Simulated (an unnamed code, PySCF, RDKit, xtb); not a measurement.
**Which structure has the formula CH4BClSi?**

Given the formula CH4BClSi and nothing else, which arrangement of the atoms is the most stable in the gas at 298.15 K, and what are its properties?

Plan: many cheap relaxations first (GFN2-xTB), then density-functional screening, relaxation at B3LYP/6-31G*, vibrations and a final energy. The numbers are computed, not measured.

4 further runs of the same task are left out: 4 set aside as unsound or not needed.

**1. Drawing up candidates**

A program enumerates the bonding patterns with one Lewis structure each (two rings at most, one unusual centre or charged pair), with their diastereomers. O–O, O–halogen and N–halogen bonds and N–N–N chains are not drawn. That gives 77 candidates.

c023 B[C@H]([SiH])Cl (triplet); c033 B[Si]CCl (triplet); c054 [SiH2+]/[BH-]=C/Cl; c065 Cl[B@@H-]1[CH+][SiH2]1; c072 B[C@H]([SiH])Cl; c073 Cl[Si+]1[BH2-]C1; c086 [SiH3]/C=B/Cl; c088 C=[SiH]BCl; c105 C/B=[SiH]/Cl; c118 BC[Si]Cl (triplet); c120 B/C=[SiH]\Cl; c125 [BH3-]/[Si+]=C\Cl; c138 [BH2-]=[C+][SiH2]Cl; c144 BC[Si]Cl; c168 [BH+][Si@H-](=C)Cl; c172 [BH3-]/[C+]=[SiH]/Cl; c174 [SiH3]/[C+]=[BH-]\Cl; c184 Cl[C+]1[BH2-][SiH2]1; c210 [SiH2]=[C+][BH2-]Cl; c260 [B]C[SiH2]Cl (triplet); c268 [SiH]CBCl; c303 [B+]=[Si@H-](C)Cl; c339 [SiH3]/[BH-]=[C+]\Cl; c380 CB([SiH])Cl (triplet); c387 [SiH3]/C=B\Cl; c394 C=[B-]([SiH2+])Cl; c398 [SiH3]/[C+]=[BH-]/Cl; c400 C/B=[SiH]\Cl; c418 C=[Si+][BH2-]Cl; c422 B[SiH2][C]Cl; c450 [BH3-]/[Si+]=C/Cl; c458 Cl[C@@H]1[BH2-][SiH+]1; c467 B[Si]CCl; c471 [BH3-]/[C+]=[SiH]\Cl; c473 [CH+]=[BH-][SiH2]Cl; c474 C=[BH-][SiH+]Cl; c506 [SiH2]=CBCl; c541 [B][SiH2]CCl (triplet); c553 CB[Si]Cl (triplet); c577 B[Si](=C)Cl; and 37 more.

Candidates are built by distance geometry, with a force field where one applies, in up to four conformers (letters a to d). 10 starts with atoms placed at random are added, to find patterns that the rules miss.

**2. Search with GFN2-xTB**

All 108 starts are relaxed the same way. One of them, c592b (enumerated, embedded by distance geometry and UFF), in full:

File start.xyz:

```xyz
8
c592b
C     -0.484322     0.293841     0.936353
B      0.708567    -1.340914    -1.388500
Cl    -0.063877    -2.091147    -2.843285
Si     0.112463     0.416200    -0.738412
H     -1.369430    -0.397195     0.986873
H     -0.922615     0.923173    -1.660694
H      1.235486     1.411225    -0.791780
H      1.581498    -1.859237    -0.845035
```

Run with:

```console
$ xtb start.xyz --gfn 2 --opt --uhf 2
```

What it wrote (excerpt; [...] marks lines left out):

```text
* xtb version 6.7.1
[...]
          :  # basis functions                  32          :
[...]
          :  # electrons                        22          :
[...]
          :  Hamiltonian                  GFN2-xTB          :
[...]
          :  net charge                          0          :
          :  unpaired electrons                  2          :
[...]
   *** convergence criteria satisfied after 18 iterations ***
[...]
   *** GEOMETRY OPTIMIZATION CONVERGED AFTER 65 ITERATIONS ***
[...]
   *** convergence criteria satisfied after 3 iterations ***
[...]
         ::                     SUMMARY                     ::
         :::::::::::::::::::::::::::::::::::::::::::::::::::::
         :: total energy             -11.587001890636 Eh    ::
         :: gradient norm              0.000450846415 Eh/a0 ::
         :: HOMO-LUMO gap              1.815264106780 eV    ::
         ::.................................................::
         :: SCC energy               -11.676424912651 Eh    ::
         :: -> isotropic ES            0.032806877654 Eh    ::
         :: -> anisotropic ES         -0.000164699055 Eh    ::
         :: -> anisotropic XC          0.003497849462 Eh    ::
         :: -> dispersion             -0.005079049746 Eh    ::
         :: repulsion energy           0.089423022015 Eh    ::
         :: add. restraining           0.000000000000 Eh    ::
         :: total charge               0.000000000000 e     ::
         :::::::::::::::::::::::::::::::::::::::::::::::::::::
[...]
        12        1.0000           -0.2838921              -7.7251 (HOMO)
        13                         -0.2171824              -5.9098 (LUMO)
[...]
          | TOTAL ENERGY              -11.587001890636 Eh   |
          | GRADIENT NORM               0.000450846415 Eh/α |
          | HOMO-LUMO GAP               1.815264106780 eV   |
           -------------------------------------------------
[...]
```

**3. The minima found**

104 of the 108 relaxations converged; 34 ended on a minimum already found. 70 distinct structures remain, the lowest 22 here:

| label | start | SMILES after | spin | energy (kcal/mol) | note |
| --- | --- | --- | --- | --- | --- |
| c704a | drawn | B/C=[SiH]/Cl | singlet | 0.0 | bonds changed |
| c506b | drawn | [SiH2]=CBCl | singlet | 0.6 |  |
| c120a | drawn | B/C=[SiH]\Cl | singlet | 0.7 |  |
| c506a | drawn | [SiH2]=CBCl | singlet | 2.6 |  |
| c750a | drawn | B=C[SiH2]Cl | singlet | 4.2 |  |
| c144b | drawn | BC[Si]Cl | singlet | 4.7 |  |
| c473a | drawn | B=C[SiH2]Cl | singlet | 5.2 | bonds changed |
| c872 | random | B=C[SiH2]Cl | singlet | 5.6 |  |
| c144a | drawn | BC[Si]Cl | singlet | 6.3 |  |
| c168a | drawn | [CH2][BH][SiH][Cl] ‡ | singlet | 8.2 | bonds changed |
| c086a | drawn | [SiH3]/C=B/Cl | singlet | 8.6 |  |
| c474a | drawn | [CH2][BH][SiH][Cl] ‡ | singlet | 8.8 |  |
| c731a | drawn | [SiH3]/C=B\Cl | singlet | 9.0 | bonds changed |
| c488 | random and drawn | CB[Si]Cl | singlet | 12.9 |  |
| c268b | drawn | [SiH]CBCl | singlet | 15.6 |  |
| c709 | random and drawn | [SiH]CBCl | singlet | 16.1 |  |
| c418a | drawn | [CH2][Si][BH2][Cl] ‡ | singlet | 16.9 |  |
| c577a | drawn | B[Si](=C)Cl | singlet | 16.9 |  |
| c394a | drawn | [CH2][B]([SiH2])[Cl] ‡ | singlet | 19.0 |  |
| c882a | drawn | [Cl][BH]1[CH2][SiH]1 ‡ | singlet | 19.1 |  |
| c818a | drawn | C[Si]BCl | singlet | 23.6 |  |
| c769a | drawn | CB([SiH])Cl | singlet | 23.8 |  |

‡ marks the bonded skeleton alone, with all bonds drawn single: no Lewis structure was assigned that passes a check against the bond lengths.

GFN2-xTB has no spin polarisation, so it can't rank spin states and is rough for open shells.

**4. Second filter: single points**

A choice of the minima (the low ones first, few conformers of a pattern, up to a cap) and the lowest that fell apart get a single point at r2SCAN-D4/def2-SVP on the tight-binding geometry, and one at HF/STO-3G for comparison. The lowest singlets are also tried as triplets at the same geometry (label ending in t). Within 30 kcal/mol but not screened, among others: c872, c577a, c394a, c882a, c818a, c769a, c818b, c370, c088a, c184a and 3 more. The first, c704a:

File input.yaml:

```yaml
crystal:
  periodic: [false, false, false]
  atoms:
    - {symbol: C, position_ang: [0.163112, -0.413345, -0.230561]}
    - {symbol: B, position_ang: [-1.122485, -1.199194, -0.337378]}
    - {symbol: Cl, position_ang: [2.735514, 1.453696, -1.272222]}
    - {symbol: Si, position_ang: [1.013975, 0.430417, -1.539685]}
    - {symbol: H, position_ang: [0.697538, 0.561298, -2.950456]}
    - {symbol: H, position_ang: [-1.673398, -1.306826, -1.368398]}
    - {symbol: H, position_ang: [-1.579837, -1.709725, 0.614251]}
    - {symbol: H, position_ang: [0.647520, -0.335912, 0.742804]}
basis:
  gaussian: {orbitals: def2-SVP}
hamiltonian: {xc: r2scan, dispersion: d4}
scf: {lower_state_search: "off"}
```

Run with:

```console
$ dft run input.yaml --threads 2 --pin off --max-ram 4350MiB --events-out events.jsonl --progress --plain --runs-dir runs
```

What it wrote (excerpt; [...] marks lines left out):

```text
Warning: RAYON_NUM_THREADS=2 ignored (pool sized by the plan → 2); use --threads N
Functional definition: r2SCAN
  name "r2SCAN"
[...]
935 factors; their error is unknown
[...]
mean field -22167.86026176 eV, -814.6538387045 hartree, gradient 5.1e-6 eV, S^2 0.000000; 0 other end points of the search recorded, 0 dependent functions left out
reference -22167.86027104 eV, -814.6538390454 hartree; 23, 23 occupied and 61, 61 virtual orbitals, 935 factors
Total energy: -22167.90271498 eV, -814.6553988312 hartree
Checks for a lower state left out: stability, starts, cluster_reference, orbital_swaps, neighbouring_geometries, increment
```

Wall time 2.3 s (2 threads of Intel Xeon at 2.50GHz (Skylake/Cascade Lake), shared host).

Relative energies in kcal/mol, each column from its lowest structure that stays in one piece:

| label | SMILES | spin | GFN2-xTB | HF/STO-3G | r2SCAN-D4/def2-SVP |
| --- | --- | --- | --- | --- | --- |
| c506a | [SiH2]=CBCl | singlet | 2.6 | 33.6 | 0.0 |
| c506b | [SiH2]=CBCl | singlet | 0.6 | 33.0 | 0.9 |
| c473a | B=C[SiH2]Cl | singlet | 5.2 | 24.5 | 2.9 |
| c750a | B=C[SiH2]Cl | singlet | 4.2 | 25.3 | 3.2 |
| c086a | [SiH3]/C=B/Cl | singlet | 8.6 | 35.0 | 3.9 |
| c704a | B/C=[SiH]/Cl | singlet | 0.0 | 35.5 | 4.2 |
| c144b | BC[Si]Cl | singlet | 4.7 | 0.0 | 4.5 |
| c120a | B/C=[SiH]\Cl | singlet | 0.7 | 37.0 | 5.1 |
| c731a | [SiH3]/C=B\Cl | singlet | 9.0 | 36.0 | 5.3 |
| c144a | BC[Si]Cl | singlet | 6.3 | 0.5 | 6.8 |
| c268b | [SiH]CBCl | singlet | 15.6 | 20.1 | 10.9 |
| c709 | [SiH]CBCl | singlet | 16.1 | 20.7 | 12.4 |
| c474a | [CH2][BH][SiH][Cl] ‡ | singlet | 8.8 | 56.0 | 15.0 |
| c168a | [CH2][BH][SiH][Cl] ‡ | singlet | 8.2 | 56.3 | 15.2 |
| c488 | CB[Si]Cl | singlet | 12.9 | 30.8 | 22.0 |
| c418a | [CH2][Si][BH2][Cl] ‡ | singlet | 16.9 | 79.2 | 44.4 |
| c848 | [BH][CH2].[SiH][Cl] ‡ | singlet | 47.7 | 80.0 | 48.3 |
| c506at | [SiH2]=CBCl | triplet | – | – | 51.2 |
| c473at | B=C[SiH2]Cl | triplet | – | – | 69.9 |

‡ marks the bonded skeleton alone, with all bonds drawn single: no Lewis structure was assigned that passes a check against the bond lengths.

Measured from c506a, GFN2-xTB misplaces c418a by 30 kcal/mol against r2SCAN-D4/def2-SVP, so minima dropped on its energies alone could hide the lowest isomer.

**5. Refinement at B3LYP/6-31G***

6 candidates are relaxed at B3LYP/6-31G* (chosen among the lowest in one piece). The first, c506a:

File input.yaml:

```yaml
crystal:
  periodic: [false, false, false]
  atoms:
    - {symbol: C, position_ang: [0.147023, -1.626524, -0.603664]}
    - {symbol: B, position_ang: [0.113770, -0.272157, 0.050096]}
    - {symbol: Cl, position_ang: [-0.950742, 0.944414, -0.572441]}
    - {symbol: Si, position_ang: [1.151928, -3.014614, -0.138868]}
    - {symbol: H, position_ang: [1.140395, -4.308336, -0.819093]}
    - {symbol: H, position_ang: [2.106443, -3.050977, 0.964041]}
    - {symbol: H, position_ang: [-0.507036, -1.797104, -1.456806]}
    - {symbol: H, position_ang: [0.773524, 0.027774, 0.975090]}
basis:
  gaussian:
    orbitals: 6-31G_st_-spherical.json
hamiltonian:
  xc: {name: B3LYP}
scf:
  lower_state_search: off
relax:
  f_tol: 0.003
```

The basis set 6-31G* is read from a file made from the Basis Set Exchange's data (not shown).

Run with:

```console
$ dft run input.yaml --threads 2 --pin off --max-ram 4350MiB --events-out events.jsonl --progress --plain --runs-dir runs
```

What it wrote:

```text
Warning: RAYON_NUM_THREADS=2 ignored (pool sized by the plan → 2); use --threads N
The last accepted step is kept in runs//last_step.txt (removed where the run ends without a failure and the disk answers)
Functional definition: B3LYP
  name "B3LYP"
  parameter a0 = 0.2
  parameter ax = 0.72
  parameter ac = 0.81
  exchange = (1 - a0 - ax)*slater_x + ax*b88_x + a0*exact_x
  correlation = (1 - ac)*vwn_rpa_c + ac*lyp_c
these checks for a lower state are left out or cut short: stability, starts, cluster_reference, orbital_swaps, neighbouring_geometries, increment
830 factors; integrals over basis functions are off by at most 4.6e-4 eV
mean field evaluation 1: about -22171.3688 eV, gradient 5.0e1 eV
mean field evaluation 2: about -22150.0860 eV, gradient 8.7e1 eV
mean field evaluation 4: about -22178.2672 eV, gradient 5.9e0 eV
mean field evaluation 8: about -22178.4124 eV, gradient 1.7e-1 eV
mean field evaluation 16: about -22178.4125 eV, gradient 6.1e-6 eV
mean field -22178.41248258 eV, -815.0416256670 hartree, gradient 6.1e-6 eV, S^2 0.000000; 0 other end points of the search recorded, 0 dependent functions left out
the calculation of the forces begins
reference -22178.41272946 eV, -815.0416347394 hartree; 23, 23 occupied and 49, 49 virtual orbitals, 830 factors
relax step   1: F+E_penalty+E_count = -22178.41248258 eV  Δ(F+E_penalty+E_count) = +0.000e0 eV  max|allowed force component| = 1.514e0 eV/Å  Δτ_max = 0.0000 Å  (14 SCF iters, accepted)
these checks for a lower state are left out or cut short: stability, starts, cluster_reference, orbital_swaps, neighbouring_geometries, increment
830 factors; integrals over basis functions are off by at most 4.8e-4 eV
mean field -22178.50677900 eV, -815.0450909963 hartree, gradient 1.1e-6 eV, S^2 0.000000; 0 other end points of the search recorded, 0 dependent functions left out
the calculation of the forces begins
reference -22178.50702662 eV, -815.0451000963 hartree; 23, 23 occupied and 49, 49 virtual orbitals, 830 factors
relax step   2: F+E_penalty+E_count = -22178.50677900 eV  Δ(F+E_penalty+E_count) = -9.430e-2 eV  max|allowed force component| = 5.809e-1 eV/Å  Δτ_max = 0.1007 Å  (21 SCF iters, accepted)
these checks for a lower state are left out or cut short: stability, starts, cluster_reference, orbital_swaps, neighbouring_geometries, increment
830 factors; integrals over basis functions are off by at most 4.8e-4 eV
mean field -22178.53279340 eV, -815.0460470081 hartree, gradient 1.8e-6 eV, S^2 0.000000; 0 other end points of the search recorded, 0 dependent functions left out
the calculation of the forces begins
reference -22178.53304168 eV, -815.0460561322 hartree; 23, 23 occupied and 49, 49 virtual orbitals, 830 factors
relax step   3: F+E_penalty+E_count = -22178.53279340 eV  Δ(F+E_penalty+E_count) = -2.601e-2 eV  max|allowed force component| = 1.279e-1 eV/Å  Δτ_max = 0.0806 Å  (20 SCF iters, accepted)
[... 6 lines left out ...]
relax step   4: F+E_penalty+E_count = -22178.53251449 eV  Δ(F+E_penalty+E_count) = +2.789e-4 eV  max|allowed force component| = 2.407e-1 eV/Å  Δτ_max = 0.0613 Å  (20 SCF iters, rejected (line search))
[... 5 lines left out ...]
relax step   5: F+E_penalty+E_count = -22178.53731194 eV  Δ(F+E_penalty+E_count) = -4.519e-3 eV  max|allowed force component| = 1.095e-1 eV/Å  Δτ_max = 0.0306 Å  (21 SCF iters, accepted)
[... 5 lines left out ...]
relax step   6: F+E_penalty+E_count = -22178.54035074 eV  Δ(F+E_penalty+E_count) = -3.039e-3 eV  max|allowed force component| = 3.562e-2 eV/Å  Δτ_max = 0.0723 Å  (20 SCF iters, accepted)
[... 5 lines left out ...]
relax step   7: F+E_penalty+E_count = -22178.54027426 eV  Δ(F+E_penalty+E_count) = +7.648e-5 eV  max|allowed force component| = 3.667e-2 eV/Å  Δτ_max = 0.0224 Å  (14 SCF iters, rejected (line search))
[... 6 lines left out ...]
relax step   8: F+E_penalty+E_count = -22178.54066696 eV  Δ(F+E_penalty+E_count) = -3.162e-4 eV  max|allowed force component| = 7.199e-3 eV/Å  Δτ_max = 0.0112 Å  (15 SCF iters, accepted)
these checks for a lower state are left out or cut short: stability, starts, cluster_reference, orbital_swaps, neighbouring_geometries, increment
830 factors; integrals over basis functions are off by at most 4.9e-4 eV
mean field -22178.54068615 eV, -815.0463370612 hartree, gradient 1.8e-6 eV, S^2 0.000000; 0 other end points of the search recorded, 0 dependent functions left out
the calculation of the forces begins
reference -22178.54093425 eV, -815.0463461785 hartree; 23, 23 occupied and 49, 49 virtual orbitals, 830 factors
relax step   9: F+E_penalty+E_count = -22178.54068615 eV  Δ(F+E_penalty+E_count) = -1.919e-5 eV  max|allowed force component| = 2.460e-3 eV/Å  Δτ_max = 0.0030 Å  (13 SCF iters, accepted)
Total energy: -22178.54093425 eV, -815.0463461785 hartree
Atom 0 at     0.096065    -1.685338    -0.696773 Å, force    -0.000327     0.002330     0.001272 eV/Å
Atom 1 at     0.142488    -0.362035     0.037799 Å, force    -0.000283    -0.002460    -0.000499 eV/Å
Atom 2 at    -0.884138     1.010220    -0.456703 Å, force     0.000471     0.000121    -0.000403 eV/Å
Atom 3 at     1.120155    -2.961861    -0.149700 Å, force    -0.001874     0.000453     0.000025 eV/Å
Atom 4 at     1.182332    -4.308652    -0.765359 Å, force     0.001316    -0.000558     0.000209 eV/Å
Atom 5 at     2.028632    -2.792875     1.003366 Å, force     0.001075    -0.000751    -0.000196 eV/Å
Atom 6 at    -0.564302    -1.837986    -1.549027 Å, force    -0.000449     0.000005    -0.000833 eV/Å
Atom 7 at     0.854073    -0.158997     0.974752 Å, force     0.000070     0.000861     0.000426 eV/Å
Dipole moment:     0.316287    -0.705543     0.008131 e Å
Checks for a lower state left out: stability, starts, cluster_reference, orbital_swaps, neighbouring_geometries, increment
```

Run time: 30 s. Hardware: 2 threads of Intel Xeon at 2.50GHz (Skylake/Cascade Lake), shared host; peak memory 0.17 GiB.

Energy change by step (eV): 0.0000, -0.0943, -0.1203, -0.1200, -0.1248, -0.1279, -0.1278, -0.1282, -0.1282.

After the run. Bond lengths: C1–B2 1.514 Å, B2–Cl3 1.784 Å, C1–Si4 1.726 Å, Si4–H5 1.482 Å, Si4–H6 1.478 Å, C1–H7 1.089 Å, B2–H8 1.194 Å. Angles: C1–B2–Cl3 121.3°, B2–C1–Si4 118.3°, C1–B2–H8 123.2°, Cl3–B2–H8 115.5°, B2–C1–H7 121.4°, Si4–C1–H7 120.3°, C1–Si4–H5 124.4°, C1–Si4–H6 121.8°, H5–Si4–H6 113.7°.

(Continued in part 2 of 3.)
